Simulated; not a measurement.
# SrCa: the cost of one run

Method: DFT PBE, scalar-relativistic, plane waves, PAW.

### 1 The starting structure

The structure is cubic, space group Pm-3m (No. 221). The conventional cell has a = 3.966 Å, b = 3.966 Å, c = 3.966 Å, α = 90.00°, β = 90.00°, γ = 90.00°. Around Ca (site symmetry m-3m) lie 8 Mg at 3.43 Å. Mg (site symmetry m-3m) has 8 Ca at 3.43 Å as nearest neighbours.

As a file:

```cif
data_structure
_symmetry_space_group_name_H-M 'Pm-3m'
_symmetry_Int_Tables_number 221
_cell_length_a 3.9661
_cell_length_b 3.9661
_cell_length_c 3.9661
_cell_angle_alpha 90.000
_cell_angle_beta 90.000
_cell_angle_gamma 90.000
_cell_volume 62.39
loop_
_atom_site_label
_atom_site_type_symbol
_atom_site_symmetry_multiplicity
_atom_site_Wyckoff_symbol
_atom_site_fract_x
_atom_site_fract_y
_atom_site_fract_z
_atom_site_occupancy
Ca1 Ca 1 a 0.00000 0.00000 0.00000 1
Mg1 Mg 1 b 0.50000 0.50000 0.50000 1
```

The structure comes from the Materials Project (structure only).

### 2 Substitution of an element, cell strained: Mg → Sr, first probe

What differs from the listed cell: Sr takes all sites of Mg, and lengths are scaled by 1.102 as a first guess of the size; strain xx, yy, zz, yz, xz, xy = +2.6, +2.6, +2.6, +0.0, +0.0, +0.0 %.

Contents of input.yaml:

```yaml
crystal:
  lattice:
    - [4.4863056817, 0.0, 0.0]
    - [0.0, 4.4863056817, 0.0]
    - [0.0, 0.0, 4.4863056817]
  atoms:
    - { symbol: Ca, position: [0.0, 0.0, 0.0] }
    - { symbol: Sr, position: [0.5, 0.5, 0.5] }
basis:
  ecutwfc: 420
kpoints:
  mp_grid: { grid: [4, 4, 4] }
hamiltonian:
  xc: pbe
scf:
  occupations: { method: gaussian, width: 0.1 }
output:
  forces: true
  stress: true
  eigenvalues: true
```

Launch:

```console
$ dft run input.yaml --threads 1 --pin off --max-ram 1331MiB --backend cpu --events-out ev --progress --plain --runs-dir out
```

Q: Estimate wall time and peak memory on 1 thread of an x86-64 CPU, shared host.

About 2 s, with a peak of 0.31 GiB.
